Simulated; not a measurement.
# NiSn3: magnetic order and moments

The task, for NiSn3: find which magnetic order is lowest, then follow the energy without spin against volume.

Program: an electronic-structure code. Level of theory: DFT PBE, scalar-relativistic, plane waves, PAW. These are calculated values, not measurements.

2 further runs of the same task are left out: 2 set aside as unsound or not needed. Runs told in other sessions of the task aren't counted.

### 1 The system as given

It takes space group Fm-3m (No. 225, cubic). The conventional cell has a = 7.139 Å, b = 7.139 Å, c = 7.139 Å, α = 90.00°, β = 90.00°, γ = 90.00°. Around Sn (site symmetry -43m) lie 4 Sn at 3.09 Å and 4 Ni at 3.09 Å. Around Sn (site symmetry m-3m) lie 8 Sn at 3.09 Å. Ni (site symmetry m-3m) has 8 Sn at 3.09 Å in its first shell of neighbours.

As a file:

```cif
data_structure
_symmetry_space_group_name_H-M 'Fm-3m'
_symmetry_Int_Tables_number 225
_cell_length_a 7.1390
_cell_length_b 7.1390
_cell_length_c 7.1390
_cell_angle_alpha 90.000
_cell_angle_beta 90.000
_cell_angle_gamma 90.000
_cell_volume 363.85
loop_
_atom_site_label
_atom_site_type_symbol
_atom_site_symmetry_multiplicity
_atom_site_Wyckoff_symbol
_atom_site_fract_x
_atom_site_fract_y
_atom_site_fract_z
_atom_site_occupancy
Sn1 Sn 8 c 0.25000 0.75000 0.75000 1
Sn2 Sn 4 b 0.50000 0.00000 0.00000 1
Ni1 Ni 4 a 0.00000 0.00000 0.00000 1
```

It is the result of an earlier relaxation at this level (volume 22.74 Å³/atom; gap on the mesh: none (metal)).

The structure is invented: a known structure type filled with these elements, not a reported compound.

### 2 Start: large parallel starting moments

The input, input.yaml:

```yaml
crystal:
  lattice:
    - [0.0, 3.5695189525, 3.5695189525]
    - [3.5695189525, 0.0, 3.5695189525]
    - [3.5695189525, 3.5695189525, 0.0]
  atoms:
    - { symbol: Sn, position: [0.25, 0.25, 0.25] }
    - { symbol: Sn, position: [0.75, 0.75, 0.75] }
    - { symbol: Sn, position: [0.5, 0.5, 0.5] }
    - { symbol: Ni, position: [0.0, 0.0, 0.0], spin: 2.5 }
basis:
  ecutwfc: 420
kpoints:
  mp_grid: { grid: [10, 10, 10] }
hamiltonian:
  xc: pbe
scf:
  occupations: { method: gaussian, width: 0.1 }
  lower_state_search: "off"
output:
  forces: true
  stress: true
  eigenvalues: true
  populations: true
  write_density: true
  write_potential: true
  elf: true
  volumetric_format: npy
magnetization:
  spin_polarized: true
```

On the command line:

```console
> dft run input.yaml --threads 1 --pin off --max-ram 2560MiB --backend cpu --events-out ev --progress --plain --runs-dir out
```

The log of the run:

```text
Warning: RAYON_NUM_THREADS=1 ignored (pool sized by the plan → 1); use --threads N
Engine: dft, x86_64-unknown-linux-gnu
Pseudopotentials: kind: paw
Pseudopotential: Sn, paw, valence charge 14, recommended cutoff 420 eV (normal), Sn.paw
Pseudopotential: Ni, paw, valence charge 18, recommended cutoff 420 eV (normal), Ni.paw
Functional definition: PBE
  parameter kappa = 0.804
  parameter beta = 0.06672455060314922
  exchange = pbe_x(kappa = kappa, mu = beta*pi^2/3)
  correlation = pbe_c(beta = beta)
Crystal: 4 atoms, lattice volume = 90.962 Å³
Basis set: ecut = 420 eV, 1807 PW (Γ), exchange–correlation on 72×72×72 points (8 copies of the dense FFT grid, shifted against one another)
Bands: 38, of which v1, the nominal top of the filled ones, is band 30 counted from 1 (29 counted from 0)
Symmetry: 48 space group operations
Space group: Fm-3m (ITA 225), of the structure as read, at distance tolerance 4.5e-5 Å
Magnetic group: BNS 225.116 (UNI 1618), of the structure as read, at distance tolerance 4.5e-5 Å
k-points: 47 of 1000
Non-local potential: Sn, projectors of the file, l = 0: 2, l = 1: 2, l = 2: 2, l = 3: 2
Non-local potential: Ni, projectors of the file, l = 0: 3, l = 1: 2, l = 2: 3, l = 3: 1
PAW form: soft (Blöchl's): semilocal exchange-correlation on the pseudo side does not see the compensation charge
PAW one-centre angular grid: Sn, 590 points (default); XC on 64 Gauss nodes
PAW one-centre angular grid: Ni, 590 points (default); XC on 64 Gauss nodes
Initial density: superposition of atomic densities (chi_scale 0.1, normalization cell)
Starting moments: Σ|m| = 2.5 μB on 1 of 4 sites
Initial wavefunctions: pseudopotential atomic-orbital guess
Functional: x = pbe(κ = 0.804, μ = 0.2195149727645171), c = pbe(β = 0.06672455060314922)
SCF iter   1: F=—  HF=-23912.793284 eV  |F-HF|=—  |Δ(HF+E_count)|=         —  Δρ=1.84e-1 (↑3.09e-2 ↓1.84e-1)  dr2=2.05e1  dr2_m=9.37e0  M=0.232 μB ∫|m|=0.283 μB  β_m=0.30  ethr=3.10e-3  ⟨swp⟩=7.9  Hψ=15150  notcnv=0
preconditioner: auto → Kerker (q_TF=auto, 2.546 Å⁻¹)  [metal: Δε(μ)=0.023 eV  Ē_g=17.418 eV  σ=0.100 eV  W_gap=0.13  n_scr=26 (ndim 8)  ℏωp=28.1 eV  f_vac=0.000  D(μ)=1.75/eV (n_scr^D=14)]
spin=Collinear: Kerker preconditioning applied to the charge; magnetization (m = ρ↑ − ρ↓) channel mixes plain (no charge-response kernel on spin).
SCF iter   2: F=—  HF=-23911.584712 eV  |F-HF|=—  |Δ(HF+E_count)|=    1.21e0  Δρ=7.64e-2 (↑7.64e-2 ↓2.58e-2)  dr2=5.13e0  dr2_m=6.14e-1  M=0.999 μB ∫|m|=1.330 μB  β_m=0.30  ethr=3.10e-3  ⟨swp⟩=3.3  Hψ=8388  notcnv=0  defer=218
SCF iter   3: F=—  HF=-23911.355913 eV  |F-HF|=—  |Δ(HF+E_count)|=   2.29e-1  Δρ=8.96e-2 (↑2.93e-2 ↓8.96e-2)  dr2=4.49e0  dr2_m=2.90e0  M=0.285 μB ∫|m|=0.484 μB  β_m=0.30  ethr=3.10e-3  ⟨swp⟩=2.2  Hψ=7627  notcnv=0  defer=200
SCF iter   4: F=—  HF=-23928.019568 eV  |F-HF|=—  |Δ(HF+E_count)|=    1.67e1  Δρ=3.64e-1 (↑3.64e-1 ↓3.30e-1)  dr2=4.26e2  dr2_m=2.74e-1  M=0.865 μB ∫|m|=1.214 μB  β_m=0.30  ethr=3.10e-3  ⟨swp⟩=3.9  Hψ=8643  notcnv=0  defer=172
SCF iter   5: F=—  HF=-23911.581109 eV  |F-HF|=—  |Δ(HF+E_count)|=    1.64e1  Δρ=8.40e-2 (↑6.88e-3 ↓8.40e-2)  dr2=6.06e0  dr2_m=1.62e0  M=0.173 μB ∫|m|=0.315 μB  β_m=0.30  ethr=3.10e-3  ⟨swp⟩=3.9  Hψ=9171  notcnv=0  defer=178
SCF iter   6: F=—  HF=-23911.110930 eV  |F-HF|=—  |Δ(HF+E_count)|=   4.70e-1  Δρ=2.46e-2 (↑1.87e-2 ↓2.46e-2)  dr2=1.02e-1  dr2_m=3.88e-1  M=0.319 μB ∫|m|=0.523 μB  β_m=0.30  ethr=3.10e-3  ⟨swp⟩=2.1  Hψ=4895  notcnv=0  defer=217
SCF iter   7: F=—  HF=-23911.141019 eV  |F-HF|=—  |Δ(HF+E_count)|=   3.01e-2  Δρ=2.65e-2 (↑1.19e-2 ↓2.65e-2)  dr2=2.44e-1  dr2_m=3.05e-1  M=0.250 μB ∫|m|=0.440 μB  β_m=0.30  ethr=1.70e-4  ⟨swp⟩=1.6  Hψ=4462  notcnv=0  defer=212
SCF iter   8: F=—  HF=-23911.139995 eV  |F-HF|=—  |Δ(HF+E_count)|=   1.02e-3  Δρ=1.40e-2 (↑1.40e-2 ↓1.20e-2)  dr2=4.80e-3  dr2_m=1.40e-1  M=0.259 μB ∫|m|=0.451 μB  β_m=1.00  ethr=1.70e-4  ⟨swp⟩=2.0  Hψ=4265  notcnv=0  defer=212
SCF iter   9: F=—  HF=-23911.125864 eV  |F-HF|=—  |Δ(HF+E_count)|=   1.41e-2  Δρ=2.71e-3 (↑2.71e-3 ↓2.59e-3)  dr2=1.14e-3  dr2_m=5.67e-3  M=0.208 μB ∫|m|=0.406 μB  β_m=0.30  ethr=8.00e-6  ⟨swp⟩=2.0  Hψ=6679  notcnv=0  defer=212
SCF iter  10: F=—  HF=-23911.144461 eV  |F-HF|=—  |Δ(HF+E_count)|=   1.86e-2  Δρ=5.43e-3 (↑2.94e-3 ↓5.43e-3)  dr2=4.34e-3  dr2_m=1.46e-2  M=0.173 μB ∫|m|=0.355 μB  β_m=0.30  ethr=1.90e-6  ⟨swp⟩=2.0  Hψ=6231  notcnv=0  defer=212
Mixer restart at iter 10: flushing history
spin-set hold released at iteration 10 (site moments contracting): the magnetisation degrees of freedom join the quasi-Newton model from the next iteration; the mixer history was flushed
SCF iter  11: F=—  HF=-23911.155321 eV  |F-HF|=—  |Δ(HF+E_count)|=   1.09e-2  Δρ=4.95e-3 (↑4.95e-3 ↓3.49e-3)  dr2=1.50e-3  dr2_m=1.48e-2  M=0.157 μB ∫|m|=0.326 μB  β_m=0.65  ethr=1.90e-6  ⟨swp⟩=2.0  Hψ=6211  notcnv=0  defer=212
SCF iter  12: F=—  HF=-23911.177946 eV  |F-HF|=—  |Δ(HF+E_count)|=   2.26e-2  Δρ=1.33e-2 (↑1.71e-3 ↓1.33e-2)  dr2=1.61e-1  dr2_m=2.85e-2  M=0.090 μB ∫|m|=0.220 μB  β_m=0.12  ethr=1.90e-6  ⟨swp⟩=2.4  Hψ=6600  notcnv=0  defer=212  recentre
SCF iter  13: F=—  HF=-23911.161927 eV  |F-HF|=—  |Δ(HF+E_count)|=   1.60e-2  Δρ=4.32e-3 (↑4.32e-3 ↓3.14e-3)  dr2=9.42e-4  dr2_m=1.16e-2  M=0.131 μB ∫|m|=0.279 μB  β_m=0.34  ethr=1.90e-6  ⟨swp⟩=2.2  Hψ=7081  notcnv=0  defer=211
SCF iter  14: F=—  HF=-23911.175602 eV  |F-HF|=—  |Δ(HF+E_count)|=   1.37e-2  Δρ=1.86e-3 (↑1.86e-3 ↓1.52e-4)  dr2=2.40e-3  dr2_m=8.14e-4  M=0.041 μB ∫|m|=0.098 μB  β_m=0.67  ethr=1.57e-6  ⟨swp⟩=2.2  Hψ=6393  notcnv=0  defer=211
SCF iter  15: F=—  HF=-23911.177405 eV  |F-HF|=—  |Δ(HF+E_count)|=   1.80e-3  Δρ=8.30e-4 (↑6.91e-4 ↓8.30e-4)  dr2=1.88e-3  dr2_m=7.29e-6  M=-0.001 μB ∫|m|=0.004 μB  β_m=0.62  ethr=1.57e-6  ⟨swp⟩=2.0  Hψ=6583  notcnv=0  defer=211
SCF iter  16: F=—  HF=-23911.177313 eV  |F-HF|=—  |Δ(HF+E_count)|=   9.12e-5  Δρ=3.78e-4 (↑3.78e-4 ↓1.44e-4)  dr2=1.88e-4  dr2_m=1.23e-5  M=-0.002 μB ∫|m|=0.003 μB  β_m=0.81  ethr=1.57e-6  ⟨swp⟩=2.0  Hψ=3720  notcnv=0  defer=211
SCF iter  17: F=—  HF=-23911.177310 eV  |F-HF|=—  |Δ(HF+E_count)|=   3.28e-6  Δρ=1.45e-4 (↑1.32e-4 ↓1.45e-4)  dr2=5.49e-5  dr2_m=1.41e-7  M=0.000 μB ∫|m|=0.002 μB  β_m=0.91  ethr=3.13e-7  ⟨swp⟩=1.2  Hψ=3391  notcnv=0  defer=211
SCF iter  18: F=—  HF=-23911.177308 eV  |F-HF|=—  |Δ(HF+E_count)|=   2.11e-6  Δρ=2.74e-5 (↑2.74e-5 ↓5.41e-6)  dr2=5.15e-7  dr2_m=2.16e-7  M=0.000 μB ∫|m|=0.001 μB  β_m=0.95  ethr=9.14e-8  ⟨swp⟩=1.3  Hψ=3409  notcnv=0  defer=211
SCF iter  19: F=—  HF=-23911.177308 eV  |F-HF|=—  |Δ(HF+E_count)|=   9.39e-8  Δρ=1.31e-5 (↑1.31e-5 ↓2.65e-6)  dr2=2.11e-7  dr2_m=2.37e-8  M=0.000 μB ∫|m|=0.000 μB  β_m=0.98  ethr=8.58e-10  ⟨swp⟩=2.0  Hψ=4113  notcnv=0  defer=211
SCF iter  20: F=-23911.177308 eV  HF=-23911.177308 eV  |F-HF|=5.10e-9  |Δ(HF+E_count)|=  4.11e-10  Δρ=1.50e-6 (↑1.50e-6 ↓1.03e-6)  dr2=5.46e-9  dr2_m=5.00e-11  M=0.000 μB ∫|m|=0.000 μB  ethr=1.67e-10  ⟨swp⟩=14.0  Hψ=23262  notcnv=0
WARN: the starting moments were not kept: the SCF closed with an absolute magnetisation of 7.1e-6 μB, where they sum to 2.5 μB in size (1 site). That is at most 0.1 of that sum. Measured as dr2_m measures the in/out step, that magnetisation stands 7.7e-11 eV from none, at or under the dr2_threshold of 1.0e-7 eV: it is no larger than a step whose dr2_m would equal this threshold. The system may hold no moment; this SCF shows only that its start led to no more than that. To try another start: raise the starting moments (crystal.atoms[].spin, magnetization.per_species, magnetization.initial_magnetization, or on a non-collinear deck that types none of these the spinor_matrix: blocks that start its atoms; where the total moment is fixed, keep their sum and leave initial_magnetization as it is; typed ones take the place of any that the run laid by itself, positive ones on a crystal's lanthanoids without a Hubbard term where scf.initial_density.shell_occupations: [] is typed) or, if the notice of its spin-set hold's release reads "site moments contracting" or "site moments show no strong build", lengthen the hold (scf.mixing.spin_hold: { on: { confirm: 4 } }). Each may lead to a state that holds a moment. A second SCF, from the converged charge density, with the starting moments and any scf.initial_density.shell_occupations laid on it anew, would have followed, and was not run: the deck does not ask for one (magnetization.retry_lost_moments is false, the default). To let it run, set magnetization.retry_lost_moments: true and run the deck again, where that key's refused combinations let it; where memory then withholds it, that run's warning says so.
SCF 1 converged in 20 iterations: F = -23911.177308 eV  dr2 = 5.46e-9
SCF converged after 20 iterations
Magnetization: 0.0000 μB (30.0000 up, 30.0000 down)
Absolute magnetization: 0.0000 μB (∫|ρ↑−ρ↓|, with the PAW one-centre terms)
Spin contamination: 0.0000 ħ² per cell (⟨S²⟩ above its minimum at these occupations)
Per-site moments (μB) at R_I (Å): [(-1.8999757780458353e-7, 1.2751588130139455), (-1.899975778601041e-7, 1.275158813013945), (4.669346476847066e-7, 1.275158813013945), (5.2691429045557035e-6, 1.2751588130139453)]
Free energy (F): -23911.177308 eV
Harris-Foulkes:  -23911.177308 eV  (|F-HF|=5.10e-9)
Internal energy: -23911.166052 eV  (E = F + TS)
E sigma→0 (E₀):  -23911.171680 eV
Entropy (-TS):   -0.011256 eV (-2.814 meV/atom)
Fermi energy:    11.957853 eV
--- Per-component energies (eV) ---
  E_band       = -580.778899
  E_kinetic    = 842.506636
  E_local      = -6777.356810  (includes V_loc(G=0)·N_el)
  E_nonlocal   = 549.234416
  E_hartree    = 3402.407328
  E_xc         = -1231.535700
  E_vxc        = -395.740025  (∫ρ·V_xc dr)
  E_paw        = -14045.406796  (= ΣΔE_a)
  E_vpaw       = -1604.244555  (= ΣTr[D̂ρ^β])
  E_aug_tail   = 0.000514  (compensation charges beyond the density's cutoff)
  E_ewald      = -6651.015640
  E_smearing   = -0.011256  (= −TS)
  E_closure    = -0.000000  (closes the sum)
  Σ components = -23911.177308   (vs F -23911.177308, Δ=0.00e0)
--- Forces (eV/Å), atoms counted from 1 ---
  atom   1  Sn    -0.00000000     0.00000000     0.00000000
  atom   2  Sn    -0.00000000    -0.00000000    -0.00000000
  atom   3  Sn     0.00000000    -0.00000000    -0.00000000
  atom   4  Ni    -0.00000000     0.00000000    -0.00000000
  max |Σ_I F_I| component: 3.24e-17 eV/Å
--- Stress (GPa, compression-positive) ---
       -0.006509      -0.000000       0.000000
       -0.000000      -0.006509      -0.000000
        0.000000       0.000000      -0.006509
  P = ⅓ Tr σ = -0.0065 GPa (-0.065 kbar)
--- Band table (eV; the first three rows and the last of 94) ---
  k-point 0 ↑: bands = ["-90.4155", "-50.8432", "-50.8432", "-50.8432", "-9.7261", "-9.7261", "-9.7261", "-9.7038", "-9.7038", "-9.5436", "-9.5436", "-9.5436", "-9.4954", "-9.4954", "-9.4333", "-9.4333", "-9.4238", "-9.4238", "-9.4238", "0.6656", "7.5361", "9.1261", "9.5838", "9.5838", "9.5838", "10.8420", "10.8420", "11.0131", "11.0131", "11.0131", "12.3922", "12.3922", "12.3922", "13.6279", "13.6279", "13.6279", "14.9787", "17.3265"]
  k-point 1 ↑: bands = ["-90.4155", "-50.8432", "-50.8432", "-50.8432", "-9.7289", "-9.7289", "-9.7272", "-9.7000", "-9.7000", "-9.5411", "-9.5411", "-9.5364", "-9.4955", "-9.4955", "-9.4385", "-9.4385", "-9.4302", "-9.4215", "-9.4215", "0.7553", "7.1880", "8.6043", "9.5263", "9.5263", "9.7969", "10.6322", "10.6322", "11.2619", "11.2619", "11.4104", "12.3668", "12.3668", "12.4111", "13.6047", "13.6255", "13.6255", "15.7855", "17.6975"]
  k-point 2 ↑: bands = ["-90.4155", "-50.8432", "-50.8432", "-50.8432", "-9.7359", "-9.7359", "-9.7282", "-9.6893", "-9.6893", "-9.5344", "-9.5344", "-9.5191", "-9.4961", "-9.4961", "-9.4493", "-9.4493", "-9.4474", "-9.4191", "-9.4191", "1.0231", "6.2728", "7.9667", "9.3758", "9.3758", "10.4449", "10.5027", "10.5027", "11.1103", "11.4756", "11.4756", "12.1456", "12.1456", "12.6248", "13.9370", "13.9370", "14.6954", "17.2774", "18.6455"]
  k-point 46 ↓: bands = ["-90.4155", "-50.8432", "-50.8432", "-50.8432", "-9.7595", "-9.7448", "-9.7263", "-9.6612", "-9.6403", "-9.5421", "-9.5272", "-9.5242", "-9.5028", "-9.4936", "-9.4735", "-9.4620", "-9.4516", "-9.4298", "-9.3965", "3.8117", "3.9225", "4.4814", "6.8400", "9.6180", "10.5021", "10.7415", "10.7901", "11.0484", "11.4917", "11.5622", "12.3843", "13.3985", "15.9007", "16.5626", "16.9166", "17.0292", "18.7768", "19.1970"]
--- Löwdin populations: 4 sites ---
  site symbol       q [e]    m [muB]
     0     Sn     14.0538    -0.0000
     1     Sn     14.0538    -0.0000
     2     Sn     13.9928     0.0000
     3     Ni     17.6139     0.0000
  spilling = 0.004763 (of n_electrons = 60.000000)
```

Run time: 71 s. Hardware: 1 thread of Intel Xeon at 2.50GHz (Skylake/Cascade Lake), shared host; peak memory 0.55 GiB.

Per atom:

```csv
atom,Löwdin electrons
Sn1,14.05
Sn2,14.05
Sn3,13.99
Ni4,17.61
```

The Löwdin counts miss 0.29 of the 60 electrons, which the atomic orbitals do not span, so they are no charges.

Axes a, b and c in the maps are those of this run's conventional cell (a, b, c = 7.139, 7.139, 7.139 Å).

Density in a lattice plane of the grid's cell (edges 7.14 and 7.14 Å, at 0.000 of the third edge), which holds Sn and Ni.

Values in e/Å³, 12 rows by 12 columns:
```
 4.13  0.75  0.14  0.10  0.20  1.02  3.41  1.02  0.20  0.10  0.14  0.74
 0.18  0.14  0.11  0.10  0.13  0.20  0.27  0.20  0.13  0.11  0.11  0.14
 0.10  0.10  0.10  0.11  0.10  0.10  0.10  0.10  0.11  0.12  0.11  0.10
 0.27  0.20  0.13  0.10  0.11  0.14  0.18  0.14  0.11  0.11  0.13  0.20
 3.41  1.02  0.20  0.10  0.14  0.75  4.13  0.74  0.14  0.10  0.20  1.02
16.56  3.41  0.27  0.10  0.18  4.13 61.03  4.13  0.18  0.10  0.27  3.41
 3.41  1.02  0.20  0.10  0.14  0.74  4.13  0.75  0.14  0.10  0.20  1.02
 0.27  0.20  0.13  0.11  0.11  0.14  0.18  0.14  0.11  0.10  0.13  0.20
 0.10  0.10  0.11  0.12  0.11  0.10  0.10  0.10  0.10  0.11  0.10  0.10
 0.18  0.14  0.11  0.11  0.13  0.20  0.27  0.20  0.13  0.10  0.11  0.14
 4.13  0.74  0.14  0.10  0.20  1.02  3.41  1.02  0.20  0.10  0.14  0.75
61.03  4.13  0.18  0.10  0.27  3.41 16.56  3.41  0.27  0.10  0.18  4.13
```
Columns run along the first of these edges and rows up along the second, over one cell in 12 and 12 even steps from the bottom left corner. Atoms in the plane (fractional): Sn at (0.00, 0.50), Sn at (0.50, 0.00), Ni at (0.00, 0.00), Ni at (0.50, 0.50).

ELF in the same plane.

Values, 12 rows by 12 columns:
```
0.32 0.19 0.18 0.21 0.33 0.32 0.15 0.32 0.34 0.21 0.18 0.19
0.15 0.18 0.22 0.20 0.25 0.33 0.32 0.34 0.25 0.20 0.22 0.18
0.20 0.21 0.20 0.19 0.20 0.21 0.20 0.21 0.20 0.19 0.20 0.21
0.32 0.33 0.25 0.20 0.22 0.18 0.15 0.18 0.22 0.20 0.25 0.34
0.15 0.32 0.33 0.21 0.18 0.19 0.32 0.19 0.18 0.21 0.34 0.32
0.00 0.15 0.32 0.20 0.15 0.32 0.73 0.32 0.15 0.20 0.32 0.15
0.15 0.32 0.34 0.21 0.18 0.19 0.32 0.19 0.18 0.21 0.33 0.32
0.32 0.34 0.25 0.20 0.22 0.18 0.15 0.18 0.22 0.20 0.25 0.33
0.20 0.21 0.20 0.19 0.20 0.21 0.20 0.21 0.20 0.19 0.20 0.21
0.15 0.18 0.22 0.20 0.25 0.34 0.32 0.33 0.25 0.20 0.22 0.18
0.32 0.19 0.18 0.21 0.34 0.32 0.15 0.32 0.33 0.21 0.18 0.19
0.73 0.32 0.15 0.20 0.32 0.15 0.00 0.15 0.32 0.20 0.15 0.32
```
Columns run along the first of these edges and rows up along the second, over one cell in 12 and 12 even steps from the bottom left corner. Atoms in the plane (fractional): Sn at (0.00, 0.50), Sn at (0.50, 0.00), Ni at (0.00, 0.00), Ni at (0.50, 0.50).

Both are smooth fields of the valence electrons: close to the nuclei they are not physical.

Result: -5977.7929 eV/atom at zero smearing, pressure -0.01 GPa and no gap on the mesh. The moments have vanished. The log warns that the starting moments were lost.

### 3 Start: antiferromagnetic, doubled cell, propagation vector (0, 0, 1/2)

The input, input.yaml:

```yaml
crystal:
  lattice:
    - [0.0, 3.5695189525, 3.5695189525]
    - [3.5695189525, 0.0, 3.5695189525]
    - [7.1390379051, 7.1390379051, 0.0]
  atoms:
    - { symbol: Sn, position: [0.25, 0.25, 0.125] }
    - { symbol: Sn, position: [0.75, 0.75, 0.375] }
    - { symbol: Sn, position: [0.5, 0.5, 0.25] }
    - { symbol: Ni, position: [0.0, 1.0, 1.0], spin: 1.0 }
    - { symbol: Sn, position: [0.25, 0.25, 0.625] }
    - { symbol: Sn, position: [0.75, 0.75, 0.875] }
    - { symbol: Sn, position: [0.5, 0.5, 0.75] }
    - { symbol: Ni, position: [0.0, 1.0, 0.5], spin: -1.0 }
basis:
  ecutwfc: 420
kpoints:
  mp_grid: { grid: [10, 10, 5] }
hamiltonian:
  xc: pbe
scf:
  occupations: { method: gaussian, width: 0.1 }
  lower_state_search: "off"
output:
  forces: true
  stress: true
  eigenvalues: true
  populations: true
magnetization:
  spin_polarized: true
```

On the command line:

```console
> dft run input.yaml --threads 1 --pin off --max-ram 2560MiB --backend cpu --events-out ev --progress --plain --runs-dir out
```

The log of the run (excerpt; [...] marks lines left out):

```text
Warning: RAYON_NUM_THREADS=1 ignored (pool sized by the plan → 1); use --threads N
[...]
[... 4 set-up lines as earlier in the session ...]
[...]
Crystal: 8 atoms, lattice volume = 181.924 Å³
Basis set: ecut = 420 eV, 3579 PW (Γ), exchange–correlation on 72×72×144 points (8 copies of the dense FFT grid, shifted against one another)
Bands: 74, of which v1, the nominal top of the filled ones, is band 60 counted from 1 (59 counted from 0)
Symmetry: 12 space group operations
Space group: R-3m (ITA 166), of the structure as read, at distance tolerance 5.7e-5 Å
Magnetic group: BNS 166.102 (UNI 1332), of the structure as read, at distance tolerance 5.7e-5 Å
k-points: 58 of 500
[...]
Starting moments: Σ|m| = 2 μB on 2 of 8 sites
Starting magnetic order: antiferromagnet; a translation exchanges its spin sublattices: spin-degenerate at every k-point
[...]
WARN: the starting moments were not kept: the SCF closed with an absolute magnetisation of 1.8e-5 μB, where they sum to 2 μB in size (2 sites). That is at most 0.1 of that sum. Measured as dr2_m measures the in/out step, that magnetisation stands 1.3e-10 eV from none, at or under the [...]
Fermi energy:    11.957844 eV
[...]
--- Forces (eV/Å), atoms counted from 1 ---
  atom   1  Sn     0.00000028     0.00000028    -0.00000028
  atom   2  Sn    -0.00000028    -0.00000028     0.00000028
  atom   3  Sn    -0.00000000    -0.00000000     0.00000000
  atom   4  Ni     0.00000000    -0.00000000    -0.00000000
  atom   5  Sn     0.00000028     0.00000028    -0.00000028
  atom   6  Sn    -0.00000028    -0.00000028     0.00000028
  atom   7  Sn     0.00000000     0.00000000    -0.00000000
  atom   8  Ni     0.00000000    -0.00000000     0.00000000
[...]
--- Stress (GPa, compression-positive) ---
       -0.006432       0.000000      -0.000000
        0.000000      -0.006432      -0.000000
       -0.000000      -0.000000      -0.006432
  P = ⅓ Tr σ = -0.0064 GPa (-0.064 kbar)
--- Band table (eV; the first three rows and the last of 116) ---
[...]
--- Löwdin populations: 8 sites ---
  site symbol       q [e]    m [muB]
     0     Sn     14.0537     0.0000
     1     Sn     14.0537    -0.0000
     2     Sn     13.9928     0.0000
     3     Ni     17.6139    -0.0000
     4     Sn     14.0537    -0.0000
     5     Sn     14.0537     0.0000
     6     Sn     13.9928     0.0000
     7     Ni     17.6139     0.0000
  spilling = 0.004763 (of n_electrons = 120.000000)
```

Wall time 2.9 min (1 thread of Intel Xeon at 2.50GHz (Skylake/Cascade Lake), shared host); peak memory 1.1 GiB.

This run gives -5977.7929 eV/atom at zero smearing, pressure -0.01 GPa and no gap on the mesh. The moments have vanished. The log warns that the starting moments were lost.

### 4 Which state is lowest

All runs keep the base geometry. A propagation vector, in units of the reciprocal vectors, doubles the cell. Energies are extrapolated to zero smearing. The moments by site are integrated in spheres around the atoms, sized by the neighbour distance.

```csv
start,ends,energy above the lowest (meV/atom),site moments (μB),gap on the mesh (eV),pressure (GPa),CPU time
no spin,non-magnetic (imposed),0.00,none,metal,0.0,70 s
large parallel starting moments,non-magnetic,0.00,none over 0.05,metal,0.0,70 s
"antiferromagnetic, doubled cell, propagation vector (0, 0, 1/2)",non-magnetic,0.00,none over 0.05,metal,0.0,2.9 min
```

(Continued in part 2 of 2.)
